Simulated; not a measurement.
# ThAs2 (UAs2 type): exact exchange against the cheap answer, part 3 of 4

Aim: see how the gap and pressure of ThAs2 (UAs2 type) move with the amount and range of exact exchange, and what each run costs.

unnamed code; DFT at several levels, plane waves, PAW.

### 4 ωPBEh

The input, input.yaml:

```yaml
crystal:
  lattice:
    - [4.114425948, 0.0, 0.0]
    - [0.0, 4.114425948, 0.0]
    - [0.0, 0.0, 8.4569213186]
  atoms:
    - { symbol: Th, position: [0.5, 0.0, 0.2825669516] }
    - { symbol: Th, position: [0.0, 0.5, 0.7174330484] }
    - { symbol: As, position: [0.5, 0.0, 0.6414480744] }
    - { symbol: As, position: [0.0, 0.5, 0.3585519256] }
    - { symbol: As, position: [0.0, 0.0, 0.0] }
    - { symbol: As, position: [0.5, 0.5, 0.0] }
basis:
  ecutwfc: 420
  ecutrho_ratio: 4
kpoints:
  mp_grid: { grid: [4, 4, 2] }
hamiltonian:
  xc: wpbeh
scf:
  occupations: { method: gaussian, width: 0.05 }
  n_extra_bands: 18
output:
  forces: true
  stress: true
  eigenvalues: true
  populations: true
  hubbard: { sites: [{ species: Th, l: f }] }
  dos: { projected: true, de: 0.02 }
```

The run is started by

```sh
$ dft run input.yaml --threads 8 --pin off --max-ram 12288MiB --backend cpu --events-out ev --progress --plain --runs-dir out
```

The log of the run:

```text
Warning: output.stress: scf.convergence.dr2_threshold = 1e-7 eV (the SCF's general default) is looser than the 6e-10 eV advised for a printed stress (1e-10 eV for each atom of the cell: 6). What an SCF threshold leaves in a stress goes as its square root, and in the free energy as the threshold itself, and one threshold admits the most on a small cell: of the crystals measured, under no hybrid functional and no lock of the moments, on runs that ended without the residual-converged pass, on stresses that held no estimate of that error, the worst erred by over 100 MPa in a component at 1e-7 eV an atom and by under 5 at 1e-10. Set scf.convergence.dr2_threshold to 6e-10 eV or tighter. The threshold is an SCF's pass mark: one that does not reach it within its budget of iterations ends unconverged, or closes short of it on a stop that the run arms, and scf.convergence.dr2_threshold's page says what that costs each kind of run
Warning: output.stress: scf.exx.energy_threshold = 1e-6 eV is looser than the 6e-8 eV advised for a stress under a hybrid functional (1e-8 eV for each atom of the cell: 6). Every SCF of the exchange loop can meet its threshold on dr2 while the loop round them stops early: no threshold on dr2 bounds what that leaves in the stress. Set scf.exx.energy_threshold to 6e-8 eV or tighter. The threshold is the loop's pass mark: a loop that does not reach it within its budget of cycles ends unconverged, and scf.exx.energy_threshold's page has the law
Warning: RAYON_NUM_THREADS=8 ignored (pool sized by the plan → 8); use --threads N
Th: projections on atomic orbitals take those of the free atom [Xe 4f14 5d10] 5f0 6s2 6p6 6d2 7s2, of charge +0.00 (hamiltonian.pseudopotentials.projection_atoms); the dataset's partial waves leave at most 9.8e-5 of an orbital's norm unspanned inside its sphere
scf.n_extra_bands = 18 over 42 filled bands (N_el = 84.0): the run solves 60 bands
Engine: dft, aarch64-unknown-linux-gnu
Pseudopotentials: kind: paw
Pseudopotential: Th, paw, valence charge 12, recommended cutoff 420 eV (normal), Th.paw
Pseudopotential: As, paw, valence charge 15, recommended cutoff 420 eV (normal), As.paw
Functional definition: wPBEh
  parameter a = 0.25
  parameter omega = 0.11/bohr
  exchange = wpbe_x - a*pbe_x_sr(omega) + a*exact_x_sr(omega)
  correlation = pbe_c
Crystal: 6 atoms, lattice volume = 143.163 Å³
Basis set: ecut = 420 eV, 2797 PW (Γ), exchange–correlation on 60×60×120 points (8 copies of the dense FFT grid, shifted against one another)
Bands: 60, of which v1, the nominal top of the filled ones, is band 42 counted from 1 (41 counted from 0)
Symmetry: 16 space group operations
Space group: P4/nmm (ITA 129), of the structure as read, at distance tolerance 5.2e-5 Å
k-points: 12 of 32
Non-local potential: Th, projectors of the file, l = 0: 3, l = 1: 2, l = 2: 2, l = 3: 3
Non-local potential: As, projectors of the file, l = 0: 2, l = 1: 2, l = 2: 3, l = 3: 1
PAW form: soft (Blöchl's): semilocal exchange-correlation on the pseudo side does not see the compensation charge
PAW frozen core: Th, regenerated for the run's functional, and the local potential with it (the file was generated under x = pbe(κ = 0.804, μ = 0.2195149727645171), c = pbe(β = 0.06672455060314922))
PAW frozen core: As, regenerated for the run's functional, and the local potential with it (the file was generated under x = pbe(κ = 0.804, μ = 0.2195149727645171), c = pbe(β = 0.06672455060314922))
PAW one-centre angular grid: Th, 590 points (default); XC on 64 Gauss nodes
PAW one-centre angular grid: As, 590 points (default); XC on 64 Gauss nodes
Initial density: superposition of atomic densities (neutral atoms: chi_scale 0, normalization atom), corrected by the library's trained network
Initial wavefunctions: pseudopotential atomic-orbital guess
Functional: x = wpbeh, c = pbe(β = 0.06672455060314922), warm-up for x = wpbeh + 0.25 (exact − pbe) at short range (hse, ω = 0.20786987370883472 Å⁻¹), c = pbe(β = 0.06672455060314922); HSE06 as its authors and Libxc compose it (pw.x's `hse`: `xc: hse06`)
SCF iter   1: F=—  HF=-45868.835378 eV  |F-HF|=—  |Δ(HF+E_count)|=         —  Δρ=5.81e-3  dr2=2.79e-2  ethr=1.77e-3  ⟨swp⟩=5.8  Hψ=3101  notcnv=0
preconditioner: auto → none  [insulator: Δε(μ)=0.096 eV  Ē_g=10.976 eV  σ=0.050 eV  W_gap=0.82  n_scr=38 (ndim 8)  ℏωp=19.6 eV  f_vac=0.000  D(μ)=2.27/eV (n_scr^D=8)]
SCF iter   2: F=—  HF=-45868.843515 eV  |F-HF|=—  |Δ(HF+E_count)|=   8.14e-3  Δρ=2.92e-3  dr2=4.56e-3  ethr=3.32e-5  ⟨swp⟩=4.9  Hψ=2185  notcnv=0  defer=4
SCF iter   3: F=—  HF=-45868.848154 eV  |F-HF|=—  |Δ(HF+E_count)|=   4.64e-3  Δρ=1.21e-3  dr2=2.36e-3  ethr=5.43e-6  ⟨swp⟩=4.1  Hψ=1548  notcnv=0  defer=3
SCF iter   4: F=—  HF=-45868.848822 eV  |F-HF|=—  |Δ(HF+E_count)|=   6.67e-4  Δρ=4.36e-4  dr2=4.57e-4  ethr=2.81e-6  ⟨swp⟩=3.4  Hψ=1433  notcnv=0  defer=1
iter 5 solved again at ethr=2.88e-8 eV; its pass at ethr=5.44e-7 eV (dr2=2.42e-5 eV) is discarded
SCF iter   5: F=—  HF=-45868.848879 eV  |F-HF|=—  |Δ(HF+E_count)|=   5.71e-5  Δρ=1.15e-4  dr2=2.25e-5  ethr=2.88e-8  ⟨swp⟩=4.0  Hψ=2805  notcnv=0  defer=1
SCF iter   6: F=—  HF=-45868.848887 eV  |F-HF|=—  |Δ(HF+E_count)|=   7.98e-6  Δρ=1.89e-5  dr2=2.09e-7  ethr=2.67e-8  ⟨swp⟩=3.2  Hψ=1384  notcnv=0  defer=1
SCF iter   7: F=—  HF=-45868.848887 eV  |F-HF|=—  |Δ(HF+E_count)|=   6.40e-7  Δρ=5.97e-6  dr2=1.01e-7  ethr=2.49e-10  ⟨swp⟩=5.0  Hψ=2276  notcnv=0
SCF iter   8: F=—  HF=-45868.848887 eV  |F-HF|=—  |Δ(HF+E_count)|=   1.96e-8  Δρ=1.58e-6  dr2=2.13e-9  ethr=1.20e-10  ⟨swp⟩=3.3  Hψ=1383  notcnv=0  defer=1
SCF iter   9: F=-45868.848887 eV  HF=-45868.848887 eV  |F-HF|=2.11e-10  |Δ(HF+E_count)|=   4.90e-9  Δρ=3.27e-7  dr2=4.20e-10  ethr=2.53e-12  ⟨swp⟩=4.8  Hψ=1887  notcnv=0
SCF 1 converged in 9 iterations: F = -45868.848887 eV  dr2 = 4.20e-10
Initial density: handed on by an earlier stage of this run
Initial wavefunctions: those handed on with the density
Functional: x = wpbeh + 0.25 (exact − pbe) at short range (hse, ω = 0.20786987370883472 Å⁻¹), c = pbe(β = 0.06672455060314922); HSE06 as its authors and Libxc compose it (pw.x's `hse`: `xc: hse06`)
Exchange kernel: α = 0.2500, screened, ω = 0.2079 Å⁻¹, Wigner–Seitz truncation, v(0) = 1037.8158 eV·Å³, q-mesh 4×4×2, nearest image of the exchange supercell L = 16.46 Å, pair-density grid 20×20×36, without the augmentation charges, whose exchange is taken in its separable form by FFT convolution over the k-point mesh (sized by the pseudopotential files, 30×30×60 at the most), smooth part of the exact exchange by density-matrix convolution
Frozen-core exchange: fock
[... 2 lines left out ...]
eigensolver tolerance schedule calibrated: the retry pair's looser diagonalisation under-reported the residual by θ = 0.37 (0.13/decade); ethr = c·dr2/N_el runs at the constant in force after the calibration composes with the one it found (an armed cap, an earlier calibration), c = 5.5e-2
preconditioner: auto → Kerker (q_TF=auto, 2.496 Å⁻¹)  [metal: Δε(μ)=0.047 eV  Ē_g=13.115 eV  σ=0.050 eV  W_gap=0.49  n_scr=38 (ndim 8)  ℏωp=19.6 eV  f_vac=0.000  D(μ)=5.94/eV (n_scr^D=54)]
[... 4 lines left out ...]
SCF iter   6: F=—  HF=-45878.563204 eV  |F-HF|=—  |Δ(HF+E_count)|=   6.52e-5  Δρ=7.48e-5  dr2=1.88e-5  ethr=2.54e-7  ⟨swp⟩=4.0  Hψ=1411  notcnv=0  defer=3
SCF iter   7: F=—  HF=-45878.563217 eV  |F-HF|=—  |Δ(HF+E_count)|=   1.30e-5  Δρ=5.94e-5  dr2=2.31e-5  ethr=9.67e-9  ⟨swp⟩=5.2  Hψ=2470  notcnv=0  defer=2
SCF iter   8: F=-45878.563209 eV  HF=-45878.563214 eV  |F-HF|=4.96e-6  |Δ(HF+E_count)|=   2.35e-6  Δρ=2.74e-5  dr2=4.84e-6  ethr=9.67e-9  ⟨swp⟩=4.8  Hψ=1703  notcnv=0  defer=7
SCF 2 stopped early in 8 iterations: F = -45878.563209 eV  dr2 = 4.84e-6
  Residual-converged pass: ⟨swp⟩=3.9  Hψ=1765  notcnv=0  max |occ|·‖R‖ = 6.6e-6 eV (tolerance 6.7e-6 eV)  dr2=4.66e-6  dr2_onsite=1.19e-6  max |Δocc| = 7.9e-9
hybrid outer 1: dexx = +3.339e-2 eV, tail = 1.95e-4 eV
Exchange kernel: α = 0.2500, screened, ω = 0.2079 Å⁻¹, Wigner–Seitz truncation, v(0) = 1037.8158 eV·Å³, q-mesh 4×4×2, nearest image of the exchange supercell L = 16.46 Å, pair-density grid 20×20×36, without the augmentation charges, whose exchange is taken in its separable form by FFT convolution over the k-point mesh (sized by the pseudopotential files, 30×30×60 at the most), smooth part of the exact exchange by density-matrix convolution
Frozen-core exchange: fock
SCF iter   1: F=—  HF=-45878.563947 eV  |F-HF|=—  |Δ(HF+E_count)|=         —  Δρ=5.42e-5  dr2=4.36e-6  ethr=1.16e-6  ⟨swp⟩=7.2  Hψ=1776  notcnv=0
preconditioner: auto → none  [insulator: Δε(μ)=0.056 eV  Ē_g=12.903 eV  σ=0.050 eV  W_gap=0.57  n_scr=38 (ndim 8)  ℏωp=19.6 eV  f_vac=0.000  D(μ)=5.37/eV (n_scr^D=38)]
SCF iter   2: F=—  HF=-45878.563953 eV  |F-HF|=—  |Δ(HF+E_count)|=   6.11e-6  Δρ=5.34e-5  dr2=2.51e-5  ethr=4.99e-9  ⟨swp⟩=5.2  Hψ=2300  notcnv=0  defer=1
SCF iter   3: F=—  HF=-45878.563951 eV  |F-HF|=—  |Δ(HF+E_count)|=   1.25e-6  Δρ=3.43e-5  dr2=9.13e-6  ethr=4.99e-9  ⟨swp⟩=5.2  Hψ=1603  notcnv=0  defer=1
SCF iter   4: F=—  HF=-45878.563950 eV  |F-HF|=—  |Δ(HF+E_count)|=   1.22e-6  Δρ=1.45e-5  dr2=7.88e-7  ethr=4.99e-9  ⟨swp⟩=3.9  Hψ=1302  notcnv=0  defer=4
SCF iter   5: F=—  HF=-45878.563950 eV  |F-HF|=—  |Δ(HF+E_count)|=   9.25e-8  Δρ=4.41e-6  dr2=2.55e-8  ethr=9.03e-10  ⟨swp⟩=6.8  Hψ=1551  notcnv=0  defer=11
SCF iter   6: F=—  HF=-45878.563950 eV  |F-HF|=—  |Δ(HF+E_count)|=   2.65e-9  Δρ=1.16e-6  dr2=5.19e-9  ethr=2.85e-11  ⟨swp⟩=6.0  Hψ=2224  notcnv=0  defer=7
SCF iter   7: F=-45878.563950 eV  HF=-45878.563950 eV  |F-HF|=3.64e-11  |Δ(HF+E_count)|=  6.11e-10  Δρ=4.53e-7  dr2=1.52e-10  ethr=5.72e-12  ⟨swp⟩=5.7  Hψ=1531  notcnv=0  defer=18
SCF 3 converged in 7 iterations: F = -45878.563950 eV  dr2 = 1.52e-10
  Residual-converged pass: ⟨swp⟩=4.0  Hψ=1877  notcnv=0  max |occ|·‖R‖ = 2.6e-7 eV (tolerance 2.7e-7 eV)  dr2=1.49e-10  dr2_onsite=8.27e-11  max |Δocc| = 3.6e-12
hybrid outer 2: dexx = +2.309e-6 eV, tail = 4.89e-8 eV, Δε = 2.98e-3 eV (about 7.99e-5 eV left of the loop's levels), ΔF = 2.89e-3 eV/Å (tail 7.38e-4)
hybrid SCF converged: 2 outer / 15 inner (+9 warm-up), last move |dexx| = 2.31e-6 eV, tail = 4.89e-8 eV
Stability not checked: this state was not tested for a lower state beside it, because the functional holds exact exchange (a hybrid, or Hartree-Fock), whose exchange loop this test does not read (fock_operator; see scf.lower_state_search)
Free energy (F): -45878.563950 eV
Frozen-core exchange: fock
Harris-Foulkes:  -45878.563950 eV  (|F-HF|=3.64e-11)
Internal energy: -45878.557284 eV  (E = F + TS)
E sigma→0 (E₀):  -45878.560617 eV
Entropy (-TS):   -0.006667 eV (-1.111 meV/atom)
Fermi energy:    13.087907 eV
--- Per-component energies (eV) ---
  E_band       = -988.214022
  E_kinetic    = 861.322822
  E_local      = -7422.206349  (includes V_loc(G=0)·N_el)
  E_nonlocal   = -2371.576303
  E_hartree    = 3990.855887
  E_xc         = -873.465134
  E_vxc        = -541.256604  (∫ρ·V_xc dr)
  E_exx        = -289.809648  (= α·E_x^exact, valence–valence)
  E_paw        = -31346.629053  (= ΣΔE_a)
  E_vpaw       = 1083.409060  (= ΣTr[D̂ρ^β])
  E_aug_tail   = 0.000033  (compensation charges beyond the density's cutoff)
  E_ewald      = -8422.947506
  E_core_change = -4.102031  (= ΣΔE_core)
  E_smearing   = -0.006667  (= −TS)
  E_closure    = -0.000002  (closes the sum)
  Σ components = -45878.563950   (vs F -45878.563950, Δ=0.00e0)
--- Forces (eV/Å), atoms counted from 1 ---
  atom   1  Th     0.00000000     0.00000000    -0.06928847
  atom   2  Th     0.00000000     0.00000000     0.06928847
  atom   3  As     0.00000000     0.00000000    -0.00964743
  atom   4  As     0.00000000     0.00000000     0.00964743
  atom   5  As     0.00000000     0.00000000     0.00000000
  atom   6  As     0.00000000     0.00000000    -0.00000000
  max |Σ_I F_I| component: 6.51e-19 eV/Å
--- Stress (GPa, compression-positive) ---
        0.315479       0.000000       0.000000
        0.000000       0.315479       0.000000
        0.000000       0.000000       1.802205
  P = ⅓ Tr σ = 0.8111 GPa (8.111 kbar)
--- Band table (eV; the first three rows and the last of 12) ---
  k-point 0: bands = ["-28.9371", "-28.9312", "-26.3332", "-26.3097", "-26.2799", "-26.2608", "-26.1917", "-26.1917", "-26.1775", "-26.1775", "-26.1590", "-26.1332", "-24.9670", "-24.9660", "-24.9494", "-24.9494", "-24.9475", "-24.9475", "-24.9227", "-24.9213", "-24.9096", "-24.9088", "-6.3161", "-5.8243", "-5.6848", "-5.6848", "-5.6220", "-5.6220", "-1.0021", "1.6914", "1.7417", "4.1636", "8.5106", "9.1066", "9.1066", "9.6404", "10.7898", "11.4763", "11.4763", "12.5530", "12.5530", "12.7420", "14.0076", "15.4127", "15.4808", "15.4808", "15.7259", "16.0101", "16.2917", "16.2917", "16.4053", "16.5665", "16.7498", "16.9465", "17.2064", "17.4814", "17.4814", "17.5540", "17.8618", "17.8618"]
  k-point 1: bands = ["-28.9365", "-28.9318", "-26.3332", "-26.3097", "-26.2799", "-26.2608", "-26.1917", "-26.1917", "-26.1775", "-26.1775", "-26.1590", "-26.1332", "-24.9669", "-24.9660", "-24.9494", "-24.9494", "-24.9475", "-24.9475", "-24.9227", "-24.9213", "-24.9096", "-24.9088", "-6.1185", "-6.0605", "-5.6714", "-5.6714", "-5.6356", "-5.6356", "-0.6925", "1.0808", "1.9258", "4.1651", "8.7885", "9.1430", "9.1430", "10.5530", "10.6428", "11.3491", "11.3491", "12.0825", "12.6436", "12.6436", "13.5059", "14.3963", "15.5482", "15.5482", "16.0494", "16.0607", "16.0905", "16.0905", "16.4678", "16.9153", "17.0366", "17.0608", "17.1740", "17.4937", "17.4937", "17.6716", "18.0383", "18.0383"]
  k-point 2: bands = ["-28.9272", "-28.9230", "-26.3227", "-26.3051", "-26.2840", "-26.2716", "-26.1897", "-26.1895", "-26.1796", "-26.1795", "-26.1551", "-26.1369", "-24.9674", "-24.9667", "-24.9491", "-24.9490", "-24.9478", "-24.9476", "-24.9228", "-24.9218", "-24.9090", "-24.9084", "-6.1969", "-6.0661", "-6.0111", "-5.8168", "-5.6275", "-5.5825", "-0.3649", "2.1471", "2.3189", "2.9586", "7.9470", "9.6888", "9.8254", "10.0940", "10.1003", "10.7854", "10.8322", "11.2221", "11.7514", "13.6244", "14.0588", "14.4275", "14.5668", "15.1466", "15.5436", "16.2918", "16.3893", "16.6725", "16.7269", "16.9623", "17.0080", "17.1469", "17.2129", "17.2967", "17.4232", "17.5109", "17.9052", "17.9966"]
  k-point 11: bands = ["-28.9017", "-28.9017", "-26.3002", "-26.3002", "-26.2936", "-26.2936", "-26.1924", "-26.1924", "-26.1762", "-26.1762", "-26.1431", "-26.1431", "-24.9671", "-24.9671", "-24.9500", "-24.9500", "-24.9474", "-24.9474", "-24.9179", "-24.9179", "-24.9073", "-24.9073", "-6.1574", "-6.1574", "-6.1221", "-6.1221", "-5.8319", "-5.8319", "1.6273", "1.6273", "1.7980", "1.7980", "6.9548", "6.9548", "9.5185", "9.5185", "10.7723", "10.7723", "11.7843", "11.7843", "12.2939", "12.2939", "16.0503", "16.0503", "16.0952", "16.0952", "16.6756", "16.6756", "16.9006", "16.9006", "16.9455", "16.9455", "17.0696", "17.0696", "17.3044", "17.3044", "18.1380", "18.1380", "18.4380", "18.4380"]
--- Löwdin populations: 6 sites ---
  site symbol       q [e]
     0     Th     11.6345
     1     Th     11.6345
     2     As     15.2746
     3     As     15.2746
     4     As     15.0173
     5     As     15.0173
  spilling = 0.001753 (of n_electrons = 84.000000)
--- Occupation matrices: 2 shells (Löwdin-built; ε = 2.00e-2, provisional) ---
  Th0 f_5F: site group C4v (4mm)
  Th0 f_5F -      Tr n = 0.2573  λ = 0.022 0.022 0.029 0.030 0.038 0.058 0.058  [5× z3 0.20 E(0.40) | 2× xz2 0.29 E(1.00)]
  Th1 f_5F: site group C4v (4mm)
  Th1 f_5F -      Tr n = 0.2573  λ = 0.022 0.022 0.029 0.030 0.038 0.058 0.058  [5× z3 0.20 E(0.40) | 2× xz2 0.29 E(1.00)]
  Tr n, λ and their labels are of the run-group-symmetrised matrices; stabiliser: 32 of 32 elements of G0×{1,Θ} (closed), max defect 1.7e-16 at τ = 4.2e-3
```

It took 23 s on 8 threads of Arm Neoverse V1, shared host; peak memory 2.4 GiB.

Read off: volume 23.860 Å³/atom, pressure 0.81 GPa, a metal on this mesh.

States per cell in windows of 1 eV (zero at the Fermi level), total and by projection:

```
from  to  total  Th 5f  As 4p  Th 6d
  -7  -6   0.00   0.00   0.00   0.00
  -6  -5   0.96   0.02   0.71   0.14
  -5  -4   2.48   0.04   1.68   0.41
  -4  -3   3.97   0.08   2.57   0.92
  -3  -2   5.65   0.17   3.52   1.65
  -2  -1   4.21   0.32   2.74   0.94
  -1   0   2.64   0.33   1.85   0.32
   0   1   1.42   0.22   0.85   0.23
   1   2   1.95   0.53   0.68   0.56
   2   3   5.31   2.19   0.78   1.78
   3   4  11.25   8.07   0.50   1.90
```

[end of part 3 of 4]
